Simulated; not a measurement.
# TiMoSe3: what a guessed cell relaxes into, part 2 of 2

Where does this trial cell of TiMoSe3 go when cell and atoms are let free?

DFT PBE, scalar-relativistic, plane waves, PAW.

**4. Final relaxation**

The end of the coarse run is made exact in the group found at a tolerance of 0.06 Å and reduced to its primitive cell.

The input, input.yaml:

```yaml
crystal:
  lattice:
    - [4.9438090927, 0.0, 0.0]
    - [0.0, 4.9438090927, 0.0]
    - [0.0, 0.0, 4.9438090927]
  atoms:
    - { symbol: Ti, position: [0.5, 0.5, 0.5], spin: 2.29 }
    - { symbol: Mo, position: [0.0, 0.0, 0.0], spin: 1.27 }
    - { symbol: Se, position: [0.5, 0.0, 0.0] }
    - { symbol: Se, position: [0.0, 0.5, 0.0] }
    - { symbol: Se, position: [0.0, 0.0, 0.5] }
basis:
  ecutwfc: 420
kpoints:
  mp_grid: { grid: [8, 8, 8] }
hamiltonian:
  xc: pbe
scf:
  occupations: { method: gaussian, width: 0.1 }
output:
  forces: true
  stress: true
  eigenvalues: true
  populations: true
  write_density: true
  write_potential: true
  elf: true
  volumetric_format: npy
magnetization:
  spin_polarized: true
relax:
  adjacent_minimum: "off"
  f_tol: 0.01
  max_steps: 80
  cell: { stress_tol: 0.05 }
```

The run is started by

```sh
$ dft run input.yaml --threads 1 --pin off --max-ram 2560MiB --backend cpu --events-out ev --progress --plain --runs-dir out
```

Standard output:

```text
Warning: where an SCF of this run starts from atoms to list the orders of its open shells, Ti (site 0, from 0) starts with 2.00 μB on its 3d shell, in the place of the 2.29 μB that the deck gives it: its open shells can hold no more by Hund's first rule. To start from spheres of the given moment, type scf.initial_density.shell_occupations: []
Warning: RAYON_NUM_THREADS=1 ignored (pool sized by the plan → 1); use --threads N
Engine: dft, x86_64-unknown-linux-gnu
Pseudopotentials: kind: paw
Pseudopotential: Ti, paw, valence charge 12, recommended cutoff 420 eV (normal), Ti.paw
Pseudopotential: Mo, paw, valence charge 14, recommended cutoff 420 eV (normal), Mo.paw
Pseudopotential: Se, paw, valence charge 16, recommended cutoff 420 eV (normal), Se.paw
Functional definition: PBE
  parameter kappa = 0.804
  parameter beta = 0.06672455060314922
  exchange = pbe_x(kappa = kappa, mu = beta*pi^2/3)
  correlation = pbe_c(beta = beta)
Crystal: 5 atoms, lattice volume = 120.833 Å³
Basis set: ecut = 420 eV, 2373 PW (Γ), exchange–correlation on 72×72×72 points (8 copies of the dense FFT grid, shifted against one another)
Bands: 47, of which v1, the nominal top of the filled ones, is band 37 counted from 1 (36 counted from 0)
Symmetry: 48 space group operations
Space group: Pm-3m (ITA 221), of the structure as read, at distance tolerance 4.9e-5 Å
Magnetic group: BNS 221.92 (UNI 1594), of the structure as read, at distance tolerance 4.9e-5 Å
k-points: 35 of 512
Non-local potential: Ti, projectors of the file, l = 0: 3, l = 1: 2, l = 2: 3, l = 3: 1
Non-local potential: Mo, projectors of the file, l = 0: 3, l = 1: 2, l = 2: 2, l = 3: 1
Non-local potential: Se, projectors of the file, l = 0: 2, l = 1: 2, l = 2: 3, l = 3: 1
PAW form: soft (Blöchl's): semilocal exchange-correlation on the pseudo side does not see the compensation charge
PAW one-centre angular grid: Ti, 590 points (default); XC on 64 Gauss nodes
PAW one-centre angular grid: Mo, 590 points (default); XC on 64 Gauss nodes
PAW one-centre angular grid: Se, 590 points (default); XC on 64 Gauss nodes
Initial density: superposition of atomic densities (chi_scale 0.1, normalization cell, long waves kept (reshape's long-wave potential 0.01 eV rms))
Starting moments: Σ|m| = 3.56 μB on 2 of 5 sites
Initial wavefunctions: pseudopotential atomic-orbital guess
Functional: x = pbe(κ = 0.804, μ = 0.2195149727645171), c = pbe(β = 0.06672455060314922)
SCF iter   1: F=—  HF=-23862.086857 eV  |F-HF|=—  |Δ(HF+E_count)|=         —  Δρ=5.03e-2 (↑5.03e-2 ↓2.81e-2)  dr2=1.25e1  dr2_m=2.52e-1  M=3.258 μB ∫|m|=3.763 μB  β_m=0.30  ethr=3.10e-3  ⟨swp⟩=5.9  Hψ=13317  notcnv=0
Mixer restart at iter 1: flushing history
preconditioner: auto → Kerker (q_TF=auto, 2.514 Å⁻¹)  [metal: Δε(μ)=0.005 eV  Ē_g=6.861 eV  σ=0.100 eV  W_gap=0.03  n_scr=26 (ndim 8)  ℏωp=17.9 eV  f_vac=0.000  D(μ)=8.38/eV (n_scr^D=80)]
spin=Collinear: Kerker preconditioning applied to the charge; magnetization (m = ρ↑ − ρ↓) channel mixes plain (no charge-response kernel on spin).
SCF iter   2: F=—  HF=-23861.901663 eV  |F-HF|=—  |Δ(HF+E_count)|=   1.85e-1  Δρ=2.94e-2 (↑2.94e-2 ↓1.91e-2)  dr2=5.18e0  dr2_m=7.54e-2  M=3.175 μB ∫|m|=3.775 μB  β_m=0.52  ethr=3.10e-3  ⟨swp⟩=2.3  Hψ=5723  notcnv=0  defer=151
SCF iter   3: F=—  HF=-23861.097223 eV  |F-HF|=—  |Δ(HF+E_count)|=   8.04e-1  Δρ=8.16e-3 (↑8.16e-3 ↓5.37e-3)  dr2=9.92e-2  dr2_m=1.81e-2  M=3.081 μB ∫|m|=3.762 μB  β_m=0.70  ethr=3.10e-3  ⟨swp⟩=3.0  Hψ=5990  notcnv=0  defer=142
SCF iter   4: F=—  HF=-23861.296042 eV  |F-HF|=—  |Δ(HF+E_count)|=         —  Δρ=1.09e-2 (↑1.09e-2 ↓2.04e-3)  dr2=2.09e-1  dr2_m=4.07e-2  M=3.091 μB ∫|m|=3.749 μB  β_m=0.70  ethr=1.34e-4  ⟨swp⟩=2.2  Hψ=6327  notcnv=0  defer=125
Mixer restart at iter 4: flushing history
SCF iter   5: F=—  HF=-23861.371632 eV  |F-HF|=—  |Δ(HF+E_count)|=   7.56e-2  Δρ=3.08e-3 (↑3.08e-3 ↓1.06e-3)  dr2=5.54e-2  dr2_m=2.65e-3  M=3.118 μB ∫|m|=3.797 μB  β_m=0.80  ethr=1.34e-4  ⟨swp⟩=2.0  Hψ=6399  notcnv=0  defer=125
SCF iter   6: F=—  HF=-23861.359946 eV  |F-HF|=—  |Δ(HF+E_count)|=   1.17e-2  Δρ=8.97e-4 (↑8.97e-4 ↓8.75e-4)  dr2=6.47e-3  dr2_m=3.44e-4  M=3.134 μB ∫|m|=3.837 μB  β_m=0.90  ethr=7.49e-5  ⟨swp⟩=2.0  Hψ=4406  notcnv=0  defer=122
SCF iter   7: F=—  HF=-23861.362553 eV  |F-HF|=—  |Δ(HF+E_count)|=   2.61e-3  Δρ=2.20e-3 (↑2.20e-3 ↓3.61e-4)  dr2=8.60e-3  dr2_m=1.43e-3  M=3.142 μB ∫|m|=3.888 μB  β_m=0.92  ethr=8.74e-6  ⟨swp⟩=2.1  Hψ=4745  notcnv=0  defer=118
SCF iter   8: F=—  HF=-23861.364071 eV  |F-HF|=—  |Δ(HF+E_count)|=   1.52e-3  Δρ=2.58e-4 (↑2.58e-4 ↓1.53e-4)  dr2=2.55e-4  dr2_m=2.94e-5  M=3.138 μB ∫|m|=3.874 μB  β_m=0.96  ethr=8.74e-6  ⟨swp⟩=2.0  Hψ=6117  notcnv=0  defer=118
SCF iter   9: F=—  HF=-23861.364113 eV  |F-HF|=—  |Δ(HF+E_count)|=   4.16e-5  Δρ=1.53e-4 (↑1.53e-4 ↓4.83e-5)  dr2=5.34e-5  dr2_m=7.19e-6  M=3.140 μB ∫|m|=3.881 μB  β_m=0.82  ethr=3.44e-7  ⟨swp⟩=2.0  Hψ=5768  notcnv=0  defer=118
SCF iter  10: F=—  HF=-23861.363953 eV  |F-HF|=—  |Δ(HF+E_count)|=   1.60e-4  Δρ=4.64e-5 (↑4.64e-5 ↓2.45e-5)  dr2=5.22e-6  dr2_m=5.31e-7  M=3.140 μB ∫|m|=3.883 μB  β_m=0.91  ethr=7.22e-8  ⟨swp⟩=2.0  Hψ=5763  notcnv=0  defer=118
SCF iter  11: F=—  HF=-23861.363956 eV  |F-HF|=—  |Δ(HF+E_count)|=   2.75e-6  Δρ=4.69e-5 (↑4.69e-5 ↓6.66e-6)  dr2=6.96e-6  dr2_m=5.37e-7  M=3.140 μB ∫|m|=3.883 μB  β_m=0.91  ethr=7.05e-9  ⟨swp⟩=2.0  Hψ=4778  notcnv=0  defer=118
SCF iter  12: F=—  HF=-23861.363957 eV  |F-HF|=—  |Δ(HF+E_count)|=   7.05e-7  Δρ=1.10e-5 (↑1.10e-5 ↓4.68e-6)  dr2=1.71e-7  dr2_m=3.04e-8  M=3.140 μB ∫|m|=3.883 μB  β_m=0.96  ethr=7.05e-9  ⟨swp⟩=1.9  Hψ=3705  notcnv=0  defer=118
SCF iter  13: F=—  HF=-23861.363957 eV  |F-HF|=—  |Δ(HF+E_count)|=   1.61e-7  Δρ=6.67e-6 (↑6.67e-6 ↓1.98e-6)  dr2=7.65e-8  dr2_m=1.09e-8  M=3.140 μB ∫|m|=3.883 μB  β_m=0.98  ethr=2.31e-10  ⟨swp⟩=2.0  Hψ=5233  notcnv=0  defer=118
SCF iter  14: F=—  HF=-23861.363957 eV  |F-HF|=—  |Δ(HF+E_count)|=   2.81e-8  Δρ=3.46e-6 (↑3.46e-6 ↓1.45e-6)  dr2=3.03e-8  dr2_m=2.31e-9  M=3.140 μB ∫|m|=3.883 μB  β_m=0.99  ethr=1.03e-10  ⟨swp⟩=2.0  Hψ=5833  notcnv=0  defer=118
SCF iter  15: F=-23861.363957 eV  HF=-23861.363957 eV  |F-HF|=1.34e-8  |Δ(HF+E_count)|=   1.24e-8  Δρ=2.62e-6 (↑2.62e-6 ↓5.77e-7)  dr2=1.71e-8  dr2_m=1.72e-9  M=3.140 μB ∫|m|=3.883 μB  ethr=4.10e-11  ⟨swp⟩=10.3  Hψ=19798  notcnv=0
SCF 1 converged in 15 iterations: F = -23861.363957 eV  dr2 = 1.71e-8
relax step   1: F+E_penalty+E_count = -23861.36395689 eV  Δ(F+E_penalty+E_count) = +0.000e0 eV  max|allowed force component| = 4.889e-29 eV/Å  Δτ_max = 0.0000 Å  P = -0.687 GPa  Ω = 120.833 Å³  (15 SCF iters, dr2 threshold 1.00e-7 eV, accepted)
[... 19 lines left out ...]
relax step   2: F+E_penalty+E_count = -23861.36632408 eV  Δ(F+E_penalty+E_count) = -2.367e-3 eV  max|allowed force component| = 1.133e-29 eV/Å  Δτ_max = 0.0000 Å  P = +0.166 GPa  Ω = 119.484 Å³  energy of the carried Pulay correction = +1.326e-4 eV  (10 SCF iters, dr2 threshold 5.00e-7 eV, accepted)
[... 15 lines left out ...]
relax step   3: F+E_penalty+E_count = -23861.36642966 eV  Δ(F+E_penalty+E_count) = -1.056e-4 eV  max|allowed force component| = 2.619e-29 eV/Å  Δτ_max = 0.0000 Å  P = -0.003 GPa  Ω = 119.744 Å³  energy of the carried Pulay correction = +1.069e-4 eV  (10 SCF iters, dr2 threshold 6.88e-8 eV, accepted)
[... 17 lines left out ...]
relax step   4: F+E_penalty+E_count = -23861.36632623 eV  Δ(F+E_penalty+E_count) = +1.034e-4 eV  max|allowed force component| = 2.850e-29 eV/Å  Δτ_max = 0.0000 Å  P = -0.003 GPa  Ω = 119.744 Å³  stress off target by 2.81e-3 GPa  SCF on the basis re-selected at this cell (its energy is not comparable with the rows above)  (11 SCF iters)
basis re-selected at this cell: Δ(F+E_penalty+E_count) = +1.034e-4 eV, ΔP = +0.001 GPa vs the last step (what re-selecting the basis moved, of the pressure what is left beyond the Pulay correction that the steps carried, after the strain that the cell walked since its last selection, with what the two solves' SCF thresholds leave and, on support functions, any second-order correction that the steps lacked; it is no measure of the basis error at this ecutwfc). This SCF's stress stands 2.81e-3 GPa from its target on what of the cell is left free (relax.cell.stress_tol is 5.00e-2 GPa) and its largest allowed force component is 2.85e-29 eV/Å (relax.f_tol is 1.00e-2 eV/Å): within both
an SCF from ferrimagnetic starting moments (-2.29, 2.00, 0.00, 0.00, 0.00 Bohr magnetons, atom by atom) was not made, so that it is not known whether that order lies lower: the deck asks for what bars it, or types moments that do (magnetization.spin_polarized, in the input reference, names some of the keys), or the run goes by scf.lower_state_search: light, the default, which as a rule tries one only behind a close that has lost an order of both signs, or on which an open d or half-filled 4f shell of a PAW file has lost a moment that was set nearer to Hund's than to what is left; or, under a Hubbard U, one that names an f shell that the input leaves bare beside given moments, or a larger moment for a shell of low spin that is given one. standard, with a start from the atoms, tries one behind each close (in a relaxation, ahead of its steps or at their end). To set out from that order, type those moments (crystal.atoms[].spin; where shells were raised to Hund's moment, beside crystal.symmetry.detect: false) under scf.lower_state_search: light. The bands of the close that named these starting moments, or of the one ahead of a search that led to it (under cold or Methfessel-Paxton smearing those of the Gaussian ahead of it) read a cost of +158.99 meV for the turn to them, carried on from a small turn (+158.99 by the pairs of d shells alone)
SCF converged after 11 iterations
Magnetization: 3.1349 μB (38.5674 up, 35.4326 down)
Absolute magnetization: 3.8410 μB (∫|ρ↑−ρ↓|, with the PAW one-centre terms)
Spin contamination: 0.1773 ħ² per cell (⟨S²⟩ above its minimum at these occupations)
Per-site moments (μB) at R_I (Å): [(2.0640093318853188, 1.4376737998404485), (0.8566987375550138, 1.0165888930014124), (-0.08835002786829137, 1.0165888930014124), (-0.08835002786829135, 1.0165888930014124), (-0.08835002786829137, 1.0165888930014124)]
Free energy (F): -23861.366326 eV
Harris-Foulkes:  -23861.366326 eV  (|F-HF|=1.09e-11)
Internal energy: -23861.330828 eV  (E = F + TS)
E sigma→0 (E₀):  -23861.348577 eV
Entropy (-TS):   -0.035499 eV (-7.100 meV/atom)
Fermi energy:    9.902546 eV
--- Per-component energies (eV) ---
  E_band       = -1501.542931
  E_kinetic    = 1066.547866
  E_local      = -9887.521181  (includes V_loc(G=0)·N_el)
  E_nonlocal   = -1628.489673
  E_hartree    = 4625.371154
  E_xc         = -590.209603
  E_vxc        = -640.993706  (∫ρ·V_xc dr)
  E_paw        = -9985.717821  (= ΣΔE_a)
  E_vpaw       = 338.173115  (= ΣTr[D̂ρ^β])
  E_aug_tail   = -0.001611  (compensation charges beyond the density's cutoff)
  E_ewald      = -7461.309958
  E_smearing   = -0.035499  (= −TS)
  E_closure    = -0.000000  (closes the sum)
  Σ components = -23861.366326   (vs F -23861.366326, Δ=0.00e0)
--- Forces (eV/Å), atoms counted from 1 ---
  atom   1  Ti    -0.00000000     0.00000000     0.00000000
  atom   2  Mo    -0.00000000     0.00000000     0.00000000
  atom   3  Se     0.00000000    -0.00000000    -0.00000000
  atom   4  Se     0.00000000    -0.00000000     0.00000000
  atom   5  Se     0.00000000     0.00000000    -0.00000000
  max |Σ_I F_I| component: 2.58e-29 eV/Å
--- Stress (GPa, compression-positive) ---
       -0.002813      -0.000000      -0.000000
       -0.000000      -0.002813      -0.000000
       -0.000000      -0.000000      -0.002813
  P = ⅓ Tr σ = -0.0028 GPa (-0.028 kbar)
--- Band table (eV; the first three rows and the last of 70) ---
  k-point 0 ↑: bands = ["-52.0410", "-48.3339", "-37.9888", "-37.9888", "-37.9869", "-37.9692", "-37.9692", "-37.9692", "-37.9659", "-37.9659", "-37.9659", "-37.9620", "-37.9620", "-37.9620", "-37.9619", "-37.9619", "-37.9605", "-26.2242", "-26.2242", "-26.2242", "-24.6183", "-24.6183", "-24.6183", "-4.4044", "-2.9679", "-2.9679", "5.4031", "5.4031", "5.4031", "7.8425", "7.8425", "7.8425", "8.2936", "8.2936", "8.2936", "9.0941", "9.0941", "9.0941", "9.3333", "9.3333", "9.6061", "9.8432", "9.8432", "9.8432", "10.1900", "10.1900", "14.8713"]
[... 3 lines left out ...]
--- Relaxed structure (3 steps of the walk, 3 accepted, 1 SCFs on fresh bases) ---
  F+E_penalty+E_count = -23861.36632623 eV   max|allowed force component| = 2.850e-29 eV/Å   (the final SCF, on the basis selected at the relaxed cell)
  cell:  # Å, volume = 119.7441 Å³
    - [4.928915844855334, -1.7654357823549661e-34, 1.9259299443872356e-34]
    - [-4.333342374871281e-34, 4.928915844855334, 0.0]
    - [1.9259299443872356e-34, 0.0, 4.928915844855334]
  atoms:
    - { symbol: Ti, position: [0.49999999999999994, 0.49999999999999994, 0.49999999999999994] }
    - { symbol: Mo, position: [-1.2173874361543133e-36, 4.260856026592651e-37, -2.536223825313859e-37] }
    - { symbol: Se, position: [0.49999999999999994, 4.768100791517688e-37, 1.5217342951345942e-37] }
    - { symbol: Se, position: [-9.637650536334882e-37, 0.49999999999999994, -1.014489530195519e-37] }
    - { symbol: Se, position: [-9.130405771328567e-37, 9.840548442200026e-37, 0.49999999999999994] }
--- Löwdin populations: 5 sites ---
  site symbol       q [e]    m [muB]
     0     Ti     11.1642     2.3943
     1     Mo     13.7662     1.1221
     2     Se     16.2860    -0.1406
     3     Se     16.2860    -0.1406
     4     Se     16.2860    -0.1406
  spilling = 0.002859 (of n_electrons = 74.000000)
```

It took 53 s on 1 thread of AMD EPYC 9R45 (Zen 5), shared host; peak memory 0.69 GiB.

Step by step:

```
step  energy from step 1 (eV/cell)  largest force component (eV/Å)  pressure (GPa)  volume (Å³)
   1                        0.0000                          0.0000           -0.69       120.83
   2                       -0.0024                          0.0000            0.17       119.48
   3                       -0.0025                          0.0000            0.00       119.74
   4                       -0.0024                          0.0000            0.00       119.74
```

Step 1 is the start. Step 4 repeats the geometry before it on a plane-wave basis chosen anew for that cell, so its energy need not be comparable with the rows above.

|  | before | after | change |
| --- | --- | --- | --- |
| a (Å) | 4.944 | 4.929 | -0.3 % |
| b (Å) | 4.944 | 4.929 | -0.3 % |
| c (Å) | 4.944 | 4.929 | -0.3 % |
| volume (Å³/atom) | 24.17 | 23.95 | -0.9 % |
| shortest distance (Å) | 2.472 | 2.464 | -0.3 % |
| space group (0.01 Å) | Pm-3m | Pm-3m | same |

The run keeps the 48 symmetry operations of the start, so it could not have lowered the symmetry.

By site:

| atom | moment in the atom's sphere (μB) | Löwdin electrons |
| --- | --- | --- |
| Ti1 | 2.06 | 11.16 |
| Mo2 | 0.86 | 13.77 |
| Se3 | -0.09 | 16.29 |
| Se4 | -0.09 | 16.29 |
| Se5 | -0.09 | 16.29 |

The Löwdin counts miss 0.21 of the 74 electrons, which the atomic orbitals do not span, so they are no charges.

Density in a lattice plane of the grid's cell (edges 4.93 and 4.93 Å, at 0.000 of the third edge), which holds Mo and Se.

Ten even steps from '0' (0.03 e/Å³) to '9' (41.41 e/Å³):
```
111000000014541000000011
110000000001110000000001
000000000000000000000000
000000000000000000000000
000000000000000000000000
000000000000000000000000
000000000000000000000000
110000000000000000000001
641000000000000000000014
962000000000000000000026
641000000000000000000014
110000000000000000000001
000000000000000000000000
000000000000000000000000
000000000000000000000000
000000000000000000000000
000000000000000000000000
110000000001110000000001
111000000014541000000011
111000000027972000000011
```
Columns run along the first of these edges and rows up along the second, over one cell in 24 and 20 even steps from the bottom left corner. Atoms in the plane (fractional): Mo at (1.00, 1.00), Se at (0.50, 0.00), Se at (1.00, 0.50).

ELF in the same plane.

Ten even steps from '0' (0.05) to '9' (0.78):
```
579842489963236998424897
888732479987778997423788
665322368999999986322356
222111246899999864211122
444432123578887532123444
888764211234543211246788
999987410011111001478999
789998631000000013689998
236999852000000025899963
025899862000000026899852
236999852000000025899963
789998631000000013689998
999987410011111001478999
888764211234543211246788
444432123578887532123444
222111246899999864211122
665322368999999986322356
888732479987778997423788
579842489963236998424897
258852489852025898425885
```
Columns run along the first of these edges and rows up along the second, over one cell in 24 and 20 even steps from the bottom left corner. Atoms in the plane (fractional): Mo at (1.00, 1.00), Se at (0.50, 0.00), Se at (1.00, 0.50).

Both are smooth fields of the valence electrons: close to the nuclei they are not physical.

Spin density (up less down) in a lattice plane of the grid's cell (edges 4.93 and 4.93 Å, at 0.000 of the third edge), which holds Mo and Se.

Values in e/Å³, 12 rows by 12 columns:
```
 0.16  0.29  0.10  0.01 -0.01 -0.02 -0.01 -0.02 -0.01  0.01  0.10  0.29
 0.01  0.10  0.06  0.01 -0.01 -0.02 -0.03 -0.02 -0.01  0.01  0.06  0.10
 0.01  0.01  0.01  0.00  0.00 -0.01 -0.01 -0.01  0.00  0.00  0.01  0.01
 0.00 -0.01 -0.01  0.00  0.00  0.00  0.00  0.00  0.00  0.00 -0.01 -0.01
 0.00 -0.02 -0.02 -0.01  0.00  0.00  0.01  0.00  0.00 -0.01 -0.02 -0.02
 0.05 -0.01 -0.03 -0.01  0.00  0.01  0.01  0.01  0.00 -0.01 -0.03 -0.01
 0.00 -0.02 -0.02 -0.01  0.00  0.00  0.01  0.00  0.00 -0.01 -0.02 -0.02
 0.00 -0.01 -0.01  0.00  0.00  0.00  0.00  0.00  0.00  0.00 -0.01 -0.01
 0.01  0.01  0.01  0.00  0.00 -0.01 -0.01 -0.01  0.00  0.00  0.01  0.01
 0.01  0.10  0.06  0.01 -0.01 -0.02 -0.03 -0.02 -0.01  0.01  0.06  0.10
 0.16  0.29  0.10  0.01 -0.01 -0.02 -0.01 -0.02 -0.01  0.01  0.10  0.29
 0.28  0.16  0.01  0.01  0.00  0.00  0.05  0.00  0.00  0.01  0.01  0.16
```
Columns run along the first of these edges and rows up along the second, over one cell in 12 and 12 even steps from the bottom left corner. Atoms in the plane (fractional): Mo at (1.00, 1.00), Se at (0.50, 0.00), Se at (1.00, 0.50).

Maxima of ELF outside the ion cores: 0.80 in the shell around Se, 0.8 Å from Se.

**5. Outcome**

The summary covers parts 1 to 2.

```
                              quantity                                                                      value
symmetry at the end (tolerance 0.05 Å)                                                space group Pm-3m (No. 221)
                     conventional cell  a = 4.929 Å, b = 4.929 Å, c = 4.929 Å, α = 90.00°, β = 90.00°, γ = 90.00°
                                volume                                                              23.95 Å³/atom
              energy over the elements                                                              +0.32 eV/atom
                       gap on the mesh                                                               none (metal)
                          total moment                                                               3.13 μB/cell
```

The space group Pm-3m (No. 221) is kept, at nearly the size of the first guess. With a positive formation energy it can't be a ground state. No finished test with a distortion of lower symmetry is shown, so the end may be a saddle point. Other magnetic orders were not searched.
